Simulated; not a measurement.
# TaBrF4: what a guessed cell relaxes into, part 4 of 4

Aim: relax a trial structure of TaBrF4 and see where it ends.

DFT PBE, scalar-relativistic, plane waves, PAW. The steps go on from the part before.

## Step 6: Changed: ecutwfc left out

input.yaml

```yaml
crystal:
  lattice:
    - [3.8768475534, 0.0, 0.0]
    - [0.0, 3.8768475534, 0.0]
    - [0.0, 0.0, 9.6976676639]
  atoms:
    - { symbol: Ta, position: [0.5, 0.5, 0.5], spin: 2.27 }
    - { symbol: Br, position: [0.0, 0.0, 0.0] }
    - { symbol: F, position: [0.5, 0.0, 0.0] }
    - { symbol: F, position: [0.0, 0.5, 0.0] }
    - { symbol: F, position: [0.0, 0.0, 0.3785235969] }
    - { symbol: F, position: [0.0, 0.0, 0.6214764031] }
kpoints:
  mp_grid: { grid: [10, 10, 4] }
hamiltonian:
  xc: pbe
scf:
  occupations: { method: gaussian, width: 0.1 }
output:
  forces: true
  eigenvalues: true
  stress: true
magnetization:
  spin_polarized: true
```

Run with:

```bash
> dft run input.yaml --threads 1 --pin off --max-ram 2560MiB --backend cpu --events-out ev --progress --plain --runs-dir out
```

Output:

```text
Warning: RAYON_NUM_THREADS=1 ignored (pool sized by the plan → 1); use --threads N
Engine: dft, x86_64-unknown-linux-gnu
Pseudopotentials: kind: paw
Pseudopotential: Ta, paw, valence charge 13, recommended cutoff 420 eV (normal), Ta.paw
Pseudopotential: Br, paw, valence charge 7, recommended cutoff 420 eV (normal), Br.paw
Pseudopotential: F, paw, valence charge 7, recommended cutoff 420 eV (normal), F.paw
Functional definition: PBE
  parameter kappa = 0.804
  parameter beta = 0.06672455060314922
  exchange = pbe_x(kappa = kappa, mu = beta*pi^2/3)
  correlation = pbe_c(beta = beta)
Crystal: 6 atoms, lattice volume = 145.755 Å³
Basis set: ecut = 420 eV, 2897 PW (Γ), exchange–correlation on 54×54×144 points (8 copies of the dense FFT grid, shifted against one another)
Bands: 32, of which v1, the nominal top of the filled ones, is band 24 counted from 1 (23 counted from 0)
Symmetry: 16 space group operations
Space group: P4/mmm (ITA 123), of the structure as read, at distance tolerance 5.3e-5 Å
Magnetic group: BNS 123.339 (UNI 999), of the structure as read, at distance tolerance 5.3e-5 Å
k-points: 63 of 400
Non-local potential: Ta, projectors of the file, l = 0: 3, l = 1: 2, l = 2: 2, l = 3: 1
Non-local potential: Br, projectors of the file, l = 0: 2, l = 1: 2, l = 2: 2
Non-local potential: F, projectors of the file, l = 0: 2, l = 1: 2, l = 2: 1
PAW form: soft (Blöchl's): semilocal exchange-correlation on the pseudo side does not see the compensation charge
PAW one-centre angular grid: Ta, 590 points (default); XC on 64 Gauss nodes
PAW one-centre angular grid: Br, 110 points (default); XC on 64 Gauss nodes
PAW one-centre angular grid: F, 110 points (default); XC on 64 Gauss nodes
Starting moments: Σ|m| = 2.27 μB on 1 of 6 sites
Initial wavefunctions: pseudopotential atomic-orbital guess
Functional: x = pbe(κ = 0.804, μ = 0.2195149727645171), c = pbe(β = 0.06672455060314922)
SCF iter   1: F=—  HF=-15943.757260 eV  |F-HF|=—  |Δ(HF+E_count)|=         —  Δρ=8.76e-2 (↑8.76e-2 ↓5.30e-2)  dr2=9.12e1  dr2_m=1.39e0  M=4.607 μB ∫|m|=4.621 μB  β_m=0.30  ethr=3.10e-3  ⟨swp⟩=6.0  Hψ=17548  notcnv=0
Mixer restart at iter 1: flushing history
preconditioner: auto → none  [metal: Δε(μ)=0.019 eV  Ē_g=9.813 eV  σ=0.100 eV  W_gap=0.11  n_scr=26 (ndim 8)  ℏωp=19.5 eV  f_vac=0.284  D(μ)=5.09/eV (n_scr^D=38)  sad-step TF]
SCF iter   2: F=—  HF=-15939.980897 eV  |F-HF|=—  |Δ(HF+E_count)|=    3.78e0  Δρ=4.20e-2 (↑4.20e-2 ↓2.59e-2)  dr2=2.45e1  dr2_m=2.54e-1  M=4.048 μB ∫|m|=4.087 μB  β_m=0.42  ethr=3.10e-3  ⟨swp⟩=3.0  Hψ=9320  notcnv=0  defer=225
SCF iter   3: F=—  HF=-15937.549486 eV  |F-HF|=—  |Δ(HF+E_count)|=    2.43e0  Δρ=3.24e-2 (↑3.24e-2 ↓1.85e-2)  dr2=1.07e1  dr2_m=3.62e-1  M=2.313 μB ∫|m|=2.592 μB  β_m=0.33  ethr=3.10e-3  ⟨swp⟩=3.2  Hψ=9540  notcnv=0  defer=156
SCF iter   4: F=—  HF=-15937.245513 eV  |F-HF|=—  |Δ(HF+E_count)|=   3.04e-1  Δρ=1.75e-2 (↑1.75e-2 ↓1.00e-2)  dr2=1.62e0  dr2_m=1.19e-1  M=2.811 μB ∫|m|=2.889 μB  β_m=0.45  ethr=3.10e-3  ⟨swp⟩=2.6  Hψ=6721  notcnv=0  defer=145
SCF iter   5: F=—  HF=-15937.632411 eV  |F-HF|=—  |Δ(HF+E_count)|=   3.87e-1  Δρ=1.39e-2 (↑1.39e-2 ↓9.84e-3)  dr2=1.18e0  dr2_m=3.68e-2  M=2.802 μB ∫|m|=2.913 μB  β_m=0.36  ethr=3.10e-3  ⟨swp⟩=3.1  Hψ=7913  notcnv=0  defer=138
SCF iter   6: F=—  HF=-15937.660018 eV  |F-HF|=—  |Δ(HF+E_count)|=   2.76e-2  Δρ=5.32e-3 (↑5.32e-3 ↓4.25e-3)  dr2=2.81e-1  dr2_m=4.85e-3  M=3.050 μB ∫|m|=3.067 μB  β_m=0.48  ethr=2.45e-3  ⟨swp⟩=2.0  Hψ=5095  notcnv=0  defer=149
SCF iter   7: F=—  HF=-15937.689102 eV  |F-HF|=—  |Δ(HF+E_count)|=   2.91e-2  Δρ=5.96e-3 (↑5.96e-3 ↓4.05e-3)  dr2=8.25e-1  dr2_m=6.37e-3  M=2.771 μB ∫|m|=2.829 μB  β_m=0.37  ethr=5.86e-4  ⟨swp⟩=2.0  Hψ=5564  notcnv=0  defer=150  recentre
SCF iter   8: F=—  HF=-15937.648600 eV  |F-HF|=—  |Δ(HF+E_count)|=   4.05e-2  Δρ=1.86e-3 (↑1.86e-3 ↓1.23e-3)  dr2=3.96e-3  dr2_m=1.17e-3  M=2.945 μB ∫|m|=2.971 μB  β_m=0.54  ethr=5.86e-4  ⟨swp⟩=1.1  Hψ=4330  notcnv=0  defer=149
SCF iter   9: F=—  HF=-15937.652378 eV  |F-HF|=—  |Δ(HF+E_count)|=   3.78e-3  Δρ=1.30e-3 (↑1.30e-3 ↓7.43e-4)  dr2=3.58e-2  dr2_m=4.00e-4  M=2.978 μB ∫|m|=2.996 μB  β_m=0.54  ethr=8.25e-6  ⟨swp⟩=2.0  Hψ=7761  notcnv=0  defer=149
SCF iter  10: F=—  HF=-15937.650432 eV  |F-HF|=—  |Δ(HF+E_count)|=   1.95e-3  Δρ=2.99e-4 (↑2.99e-4 ↓2.01e-4)  dr2=3.84e-4  dr2_m=3.58e-5  M=2.938 μB ∫|m|=2.959 μB  β_m=0.67  ethr=8.25e-6  ⟨swp⟩=1.7  Hψ=4290  notcnv=0  defer=149
SCF iter  11: F=—  HF=-15937.650441 eV  |F-HF|=—  |Δ(HF+E_count)|=   9.29e-6  Δρ=1.74e-4 (↑1.74e-4 ↓6.90e-5)  dr2=3.45e-4  dr2_m=8.50e-6  M=2.945 μB ∫|m|=2.965 μB  β_m=0.62  ethr=7.99e-7  ⟨swp⟩=2.3  Hψ=6092  notcnv=0  defer=149
SCF iter  12: F=—  HF=-15937.650428 eV  |F-HF|=—  |Δ(HF+E_count)|=   1.31e-5  Δρ=9.91e-5 (↑9.91e-5 ↓4.10e-5)  dr2=1.13e-4  dr2_m=2.78e-6  M=2.943 μB ∫|m|=2.963 μB  β_m=0.81  ethr=7.20e-7  ⟨swp⟩=1.0  Hψ=4032  notcnv=0  defer=149
SCF iter  13: F=—  HF=-15937.650423 eV  |F-HF|=—  |Δ(HF+E_count)|=   5.77e-6  Δρ=3.19e-5 (↑3.19e-5 ↓1.25e-5)  dr2=1.15e-5  dr2_m=3.02e-7  M=2.942 μB ∫|m|=2.961 μB  β_m=0.90  ethr=2.36e-7  ⟨swp⟩=1.0  Hψ=4032  notcnv=0  defer=149
SCF iter  14: F=—  HF=-15937.650338 eV  |F-HF|=—  |Δ(HF+E_count)|=   8.50e-5  Δρ=9.04e-6 (↑9.04e-6 ↓5.45e-6)  dr2=7.46e-7  dr2_m=2.09e-8  M=2.941 μB ∫|m|=2.961 μB  β_m=0.59  ethr=2.39e-8  ⟨swp⟩=2.0  Hψ=5859  notcnv=0  defer=149
SCF iter  15: F=—  HF=-15937.650338 eV  |F-HF|=—  |Δ(HF+E_count)|=   8.75e-9  Δρ=3.47e-6 (↑3.47e-6 ↓2.35e-6)  dr2=3.76e-8  dr2_m=3.45e-9  M=2.941 μB ∫|m|=2.961 μB  β_m=0.80  ethr=1.55e-9  ⟨swp⟩=1.0  Hψ=4034  notcnv=0  defer=149
SCF iter  16: F=—  HF=-15937.650338 eV  |F-HF|=—  |Δ(HF+E_count)|=   7.15e-8  Δρ=7.93e-6 (↑7.93e-6 ↓5.67e-6)  dr2=2.70e-7  dr2_m=2.78e-9  M=2.941 μB ∫|m|=2.961 μB  β_m=0.80  ethr=7.83e-11  ⟨swp⟩=2.0  Hψ=6949  notcnv=0  defer=149
SCF iter  17: F=-15937.650338 eV  HF=-15937.650338 eV  |F-HF|=1.25e-8  |Δ(HF+E_count)|=   4.49e-8  Δρ=1.39e-6 (↑1.39e-6 ↓7.79e-7)  dr2=1.38e-8  dr2_m=4.69e-10  M=2.941 μB ∫|m|=2.961 μB  ethr=7.83e-11  ⟨swp⟩=7.2  Hψ=16626  notcnv=0
SCF 1 converged in 17 iterations: F = -15937.650338 eV  dr2 = 1.38e-8
SCF converged after 17 iterations
Magnetization: 2.9412 μB (25.4706 up, 22.5294 down)
Absolute magnetization: 2.9607 μB (∫|ρ↑−ρ↓|, with the PAW one-centre terms)
Spin contamination: 0.0372 ħ² per cell (⟨S²⟩ above its minimum at these occupations)
Per-site moments (μB) at R_I (Å): [(2.040717553234751, 1.2307956611421056), (0.0007019002975660404, 0.7995998078887501), (0.00027805494644909343, 0.7995998078887501), (0.0002780549464489198, 0.7995998078887501), (0.006457035759134622, 0.9718811736725452), (0.006457035759134601, 0.9718811736725452)]
Free energy (F): -15937.650338 eV
Harris-Foulkes:  -15937.650338 eV  (|F-HF|=1.25e-8)
Internal energy: -15937.631410 eV  (E = F + TS)
E sigma→0 (E₀):  -15937.640874 eV
Entropy (-TS):   -0.018928 eV (-3.155 meV/atom)
Fermi energy:    2.158614 eV
--- Per-component energies (eV) ---
  E_band       = -591.064799
  E_kinetic    = 1311.022446
  E_local      = -4724.998944  (includes V_loc(G=0)·N_el)
  E_nonlocal   = 376.620918
  E_hartree    = 1767.231691
  E_xc         = -792.460957
  E_vxc        = -704.142461  (∫ρ·V_xc dr)
  E_paw        = -11442.179037  (= ΣΔE_a)
  E_vpaw       = -384.041432  (= ΣTr[D̂ρ^β])
  E_aug_tail   = 0.008230  (compensation charges beyond the density's cutoff)
  E_ewald      = -2432.875757
  E_smearing   = -0.018928  (= −TS)
  E_closure    = 0.000000  (closes the sum)
  Σ components = -15937.650338   (vs F -15937.650338, Δ=0.00e0)
--- Forces (eV/Å), atoms counted from 1 ---
  atom   1  Ta     0.00000000    -0.00000000     0.00000000
  atom   2  Br     0.00000000     0.00000000     0.00000000
  atom   3  F      0.00000000     0.00000000     0.00000000
  atom   4  F      0.00000000     0.00000000     0.00000000
  atom   5  F      0.00000000     0.00000000    -0.00026541
  atom   6  F      0.00000000     0.00000000     0.00026541
  max |Σ_I F_I| component: 1.36e-20 eV/Å
--- Stress (GPa, compression-positive) ---
       -0.003072       0.000000       0.000000
        0.000000      -0.003072       0.000000
        0.000000       0.000000       0.043266
  P = ⅓ Tr σ = 0.0124 GPa (0.124 kbar)
--- Band table (eV; the first three rows and the last of 126) ---
  k-point 0 ↑: bands = ["-67.9598", "-34.5327", "-34.5327", "-34.3597", "-23.4362", "-22.0537", "-19.6776", "-19.2422", "-11.9207", "-8.2110", "-8.2110", "-4.6261", "-2.7805", "-2.7805", "-2.6795", "-2.1947", "-1.3139", "-1.3139", "-1.0006", "-1.0006", "0.1367", "0.2617", "0.4652", "1.2461", "1.6276", "2.5873", "2.5873", "2.6301", "5.4128", "6.4398", "6.4398", "7.5793"]
  k-point 1 ↑: bands = ["-67.9598", "-34.5327", "-34.5327", "-34.3597", "-23.4362", "-22.0536", "-19.6776", "-19.2421", "-11.9207", "-8.2109", "-8.2109", "-4.6273", "-2.7804", "-2.7804", "-2.6791", "-2.1924", "-1.3139", "-1.3139", "-1.0004", "-1.0004", "0.1475", "0.2617", "0.4605", "1.2455", "1.6288", "2.5873", "2.5873", "2.6301", "5.2631", "6.4400", "6.4400", "8.0384"]
  k-point 2 ↑: bands = ["-67.9598", "-34.5327", "-34.5327", "-34.3597", "-23.4362", "-22.0536", "-19.6776", "-19.2421", "-11.9206", "-8.2108", "-8.2108", "-4.6286", "-2.7805", "-2.7805", "-2.6785", "-2.1902", "-1.3140", "-1.3140", "-1.0003", "-1.0003", "0.1587", "0.2617", "0.4552", "1.2448", "1.6300", "2.5874", "2.5874", "2.6301", "5.1386", "6.4402", "6.4402", "8.7971"]
  k-point 62 ↓: bands = ["-67.0054", "-33.3141", "-33.3141", "-32.8736", "-22.5485", "-22.5485", "-19.6288", "-19.2073", "-15.6802", "-4.6039", "-4.2929", "-3.0861", "-3.0861", "-2.0838", "-1.7361", "-1.7361", "-1.7264", "-1.3016", "-1.3016", "-0.9759", "-0.9114", "0.2734", "0.8093", "0.8093", "3.3498", "3.9839", "3.9839", "4.0779", "4.7900", "5.4537", "8.2512", "8.2512"]
```

It took 43 s on 1 thread of Intel Xeon Platinum 8488C (Sapphire Rapids), shared host; peak memory 0.74 GiB.

| run | ending | energy change | pressure (GPa) | gap (eV) | abs. moment (μB) | force (eV/Å) | cycles | time |
| --- | --- | --- | --- | --- | --- | --- | --- | --- |
| step 5 | converged | 0 | 0.0 | 0.00 | 2.96 | 0.00 | - | 10 min |
| variant | converged | 0.0 meV/atom | 0.0 | 0.00 | 2.96 | 0.00 | 17 | 43 s |

The changed keys (ecutwfc) make no visible difference here (energy 0.0 meV/atom).

## Step 7: Results

This closing draws on all 4 parts. Changes of volume or cell count from the first structure of part 1.

| quantity | value |
| --- | --- |
| symmetry at the end (tolerance 0.05 Å) | space group P4/mmm (No. 123) |
| conventional cell | a = 3.877 Å, b = 3.877 Å, c = 9.698 Å, α = 90.00°, β = 90.00°, γ = 90.00° |
| volume | 24.29 Å³/atom |
| energy over the elements (uncorrected; H, N, O, F and Cl as molecules) | +0.03 eV/atom |
| gap on the mesh | none (metal) |
| total moment | 2.94 μB/cell |

**Reading.** The space group P4/mmm (No. 123) is kept, and the volume per atom grows by 65.1 % from the first guess. The formation energy of this structure is too near zero to say whether it is bound against the elements. No finished test with a distortion of lower symmetry is shown, so the end may be a saddle point. Spin-orbit coupling is left out for Ta. Layers here are held mostly by dispersion, which this level lacks, so their spacing and the stiffness across them are unreliable there. Other magnetic orders were not searched.
